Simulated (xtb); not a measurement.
# GFN2-xTB run of C3H7NSe (SMILES CNC(C)=[Se])

Aim: the vertical singlet–triplet gap of C3H7NSe at GFN2-xTB, from 2 runs. 

The calculation is run with xtb 6.7.1.

7 further runs of the same task are left out: 7 set aside as unsound or not needed.

**1. The system as given**

C3H7NSe has 12 atoms, charge 0, and is taken as a singlet. SMILES: `CNC(C)=[Se]`. The shape comes from GFN2-xTB, which is rough for such elements, and wasn't checked as a minimum. This is one conformer, not always the lowest.

Bond lengths: C1–N2 1.440 Å, N2–C3 1.331 Å, C3–C4 1.488 Å, C3–Se5 1.796 Å, C1–H6 1.087 Å, C1–H7 1.091 Å, C1–H8 1.094 Å, N2–H9 1.011 Å, C4–H10 1.086 Å, C4–H11 1.091 Å, C4–H12 1.090 Å. Some angles: C1–N2–C3 126.1°, N2–C3–C4 118.1°, N2–C3–Se5 119.6°, C4–C3–Se5 122.3°, C1–N2–H9 117.9°, C3–N2–H9 116.0°, N2–C1–H6 109.1°, N2–C1–H7 110.7°, N2–C1–H8 111.2°, C3–C4–H10 109.8°.

**2. Energy and gradient at GFN2-xTB**

.CHRG

```
0
```

.UHF

```
0
```

struc.xyz

```xyz
12
C3H7NSe
C     -1.38684000    -0.33596000     0.57342000
N     -0.45962000     0.76165000     0.47530000
C      0.73498000     0.72814000    -0.11011000
C      1.15969000    -0.53896000    -0.76498000
Se     1.76861000     2.19742000    -0.10074000
H     -2.32915000     0.02858000     0.97399000
H     -1.56936000    -0.77544000    -0.40887000
H     -1.00404000    -1.11819000     1.23544000
H     -0.70562000     1.63054000     0.92995000
H      2.18016000    -0.44409000    -1.12359000
H      0.51085000    -0.76042000    -1.61344000
H      1.10032000    -1.37328000    -0.06637000
```

Run with:

```sh
xtb --grad -P 1 -- struc.xyz > xtb.out
```

Standard output:

```text
* xtb version 6.7.1
[...]
          :  # basis functions                  33          :
[...]
          :  # electrons                        30          :
[...]
          :  Hamiltonian                  GFN2-xTB          :
[...]
          :  net charge                          0          :
          :  unpaired electrons                  0          :
[...]
   *** convergence criteria satisfied after 11 iterations ***
[...]
         ::                     SUMMARY                     ::
         :::::::::::::::::::::::::::::::::::::::::::::::::::::
         :: total energy             -16.085627205335 Eh    ::
         :: gradient norm              0.000434895873 Eh/a0 ::
         :: HOMO-LUMO gap              2.208025029979 eV    ::
         ::.................................................::
         :: SCC energy               -16.277841660111 Eh    ::
         :: -> isotropic ES            0.017518059808 Eh    ::
         :: -> anisotropic ES          0.001041383189 Eh    ::
         :: -> anisotropic XC          0.010116207143 Eh    ::
         :: -> dispersion             -0.007136922302 Eh    ::
         :: repulsion energy           0.192214454776 Eh    ::
         :: add. restraining           0.000000000000 Eh    ::
         :: total charge               0.000000000000 e     ::
         :::::::::::::::::::::::::::::::::::::::::::::::::::::
[...]
        15        2.0000           -0.3486368              -9.4869 (HOMO)
        16                         -0.2674933              -7.2789 (LUMO)
[...]
     #   Z          covCN         q      C6AA      α(0)
     1   6 C        3.687    -0.049    21.656     6.661
     2   7 N        2.769    -0.111    23.432     7.189
     3   6 C        2.873     0.144    24.855     8.173
     4   6 C        3.793    -0.114    22.685     6.783
     5  34 Se       1.101    -0.459   242.503    27.285
     6   1 H        0.925     0.066     2.132     2.284
     7   1 H        0.924     0.067     2.121     2.277
     8   1 H        0.924     0.062     2.172     2.305
     9   1 H        0.860     0.194     1.138     1.671
    10   1 H        0.925     0.079     1.985     2.203
    11   1 H        0.924     0.062     2.172     2.305
    12   1 H        0.925     0.059     2.210     2.325
[...]
     #   Z sym  total        # sym  WBO       # sym  WBO       # sym  WBO
 ---------------------------------------------------------------------------
     1   6 C    3.968 --     2 N    1.007     6 H    0.983     7 H    0.972
                             8 H    0.968
     2   7 N    3.534 --     3 C    1.373     1 C    1.007     9 H    0.934
                             5 Se   0.182
     3   6 C    3.953 --     5 Se   1.484     2 N    1.373     4 C    1.048
     4   6 C    3.993 --     3 C    1.048    10 H    0.982    12 H    0.961
                            11 H    0.954
     5  34 Se   1.769 --     3 C    1.484     2 N    0.182
     6   1 H    0.996 --     1 C    0.983
     7   1 H    0.996 --     1 C    0.972
     8   1 H    0.996 --     1 C    0.968
     9   1 H    0.962 --     2 N    0.934
    10   1 H    0.994 --     4 C    0.982
[...]
molecular dipole:
                 x           y           z       tot (Debye)
 q only:       -1.713      -1.661       0.258
   full:       -1.967      -1.887       0.312       6.975
molecular quadrupole (traceless):
[...]
          | TOTAL ENERGY              -16.085627205335 Eh   |
          | GRADIENT NORM               0.000434895873 Eh/α |
          | HOMO-LUMO GAP               2.208025029979 eV   |
           -------------------------------------------------
[...]
```

Standard error:

```text
normal termination of xtb
```

It took 0.063 s on 1 thread of Intel Xeon Platinum 8259CL at 2.50GHz (Skylake/Cascade Lake), shared host.

**3. The triplet**

.CHRG is that of step 2.

.UHF

```
2
```

geom.xyz

```xyz
12
C3H7NSe
C     -1.386840    -0.335960     0.573420
N     -0.459620     0.761650     0.475300
C      0.734980     0.728140    -0.110110
C      1.159690    -0.538960    -0.764980
Se     1.768610     2.197420    -0.100740
H     -2.329150     0.028580     0.973990
H     -1.569360    -0.775440    -0.408870
H     -1.004040    -1.118190     1.235440
H     -0.705620     1.630540     0.929950
H      2.180160    -0.444090    -1.123590
H      0.510850    -0.760420    -1.613440
H      1.100320    -1.373280    -0.066370
```

Run with:

```sh
xtb --grad -- geom.xyz > out.txt 2> xtb.err
```

Standard output, cut to the lines that bear on the results:

```text
* xtb version 6.7.1
[...]
          :  # basis functions                  33          :
[...]
          :  # electrons                        30          :
[...]
          :  Hamiltonian                  GFN2-xTB          :
[...]
          :  net charge                          0          :
          :  unpaired electrons                  2          :
[...]
   *** convergence criteria satisfied after 16 iterations ***
[...]
         ::                     SUMMARY                     ::
         :::::::::::::::::::::::::::::::::::::::::::::::::::::
         :: total energy             -15.976590289836 Eh    ::
         :: gradient norm              0.105739208719 Eh/a0 ::
         :: HOMO-LUMO gap              2.315265012685 eV    ::
         ::.................................................::
         :: SCC energy               -16.168804744612 Eh    ::
         :: -> isotropic ES            0.006799847202 Eh    ::
         :: -> anisotropic ES          0.002933016949 Eh    ::
         :: -> anisotropic XC          0.007209426107 Eh    ::
         :: -> dispersion             -0.007452181980 Eh    ::
         :: repulsion energy           0.192214454776 Eh    ::
         :: add. restraining           0.000000000000 Eh    ::
         :: total charge              -0.000000000000 e     ::
         :::::::::::::::::::::::::::::::::::::::::::::::::::::
[...]
        16        1.0000           -0.2323330              -6.3221 (HOMO)
        17                         -0.1472486              -4.0068 (LUMO)
[...]
molecular dipole:
                 x           y           z       tot (Debye)
 q only:       -0.907      -0.634       0.227
   full:       -1.161      -0.887       0.272       3.777
molecular quadrupole (traceless):
[...]
          | TOTAL ENERGY              -15.976590289836 Eh   |
          | GRADIENT NORM               0.105739208719 Eh/α |
          | HOMO-LUMO GAP               2.315265012685 eV   |
           -------------------------------------------------
[...]
```

Standard error:

```text
normal termination of xtb
```

Run time: 0.059 s. Hardware: 1 thread of Intel Xeon Platinum 8259CL at 2.50GHz (Skylake/Cascade Lake), shared host.

**4. Results**

Level: GFN2-xTB.

```
                                        quantity          value
                           singlet: total energy   -16.08563 Eh
                          singlet: dipole moment         6.97 D
                            singlet: HOMO energy       -9.49 eV
                            singlet: LUMO energy       -7.28 eV
                          singlet: HOMO–LUMO gap        2.21 eV
                      singlet: dispersion energy  -18.74 kJ/mol
               singlet: largest force on an atom     0.011 eV/Å
         singlet: mean polarisability (D4 model)     71.5 bohr³
                           triplet: total energy   -15.97659 Eh
                          triplet: dipole moment         3.78 D
            triplet: HOMO energy (partly filled)       -6.32 eV
                            triplet: LUMO energy       -4.01 eV
                      triplet: dispersion energy  -19.57 kJ/mol
               triplet: largest force on an atom     3.810 eV/Å
         triplet: mean polarisability (D4 model)     72.3 bohr³
vertical energy of the triplet above the singlet       2.967 eV
```

In words: The method runs without spin polarisation, so open shells lack the exchange term that lowers high spin: such gaps come out too high and can have the wrong sign. At this shape the triplet lies 2.97 eV (68 kcal/mol) above the singlet. Mulliken charges (singlet) run from -0.46 on Se5 to +0.19 on H9.
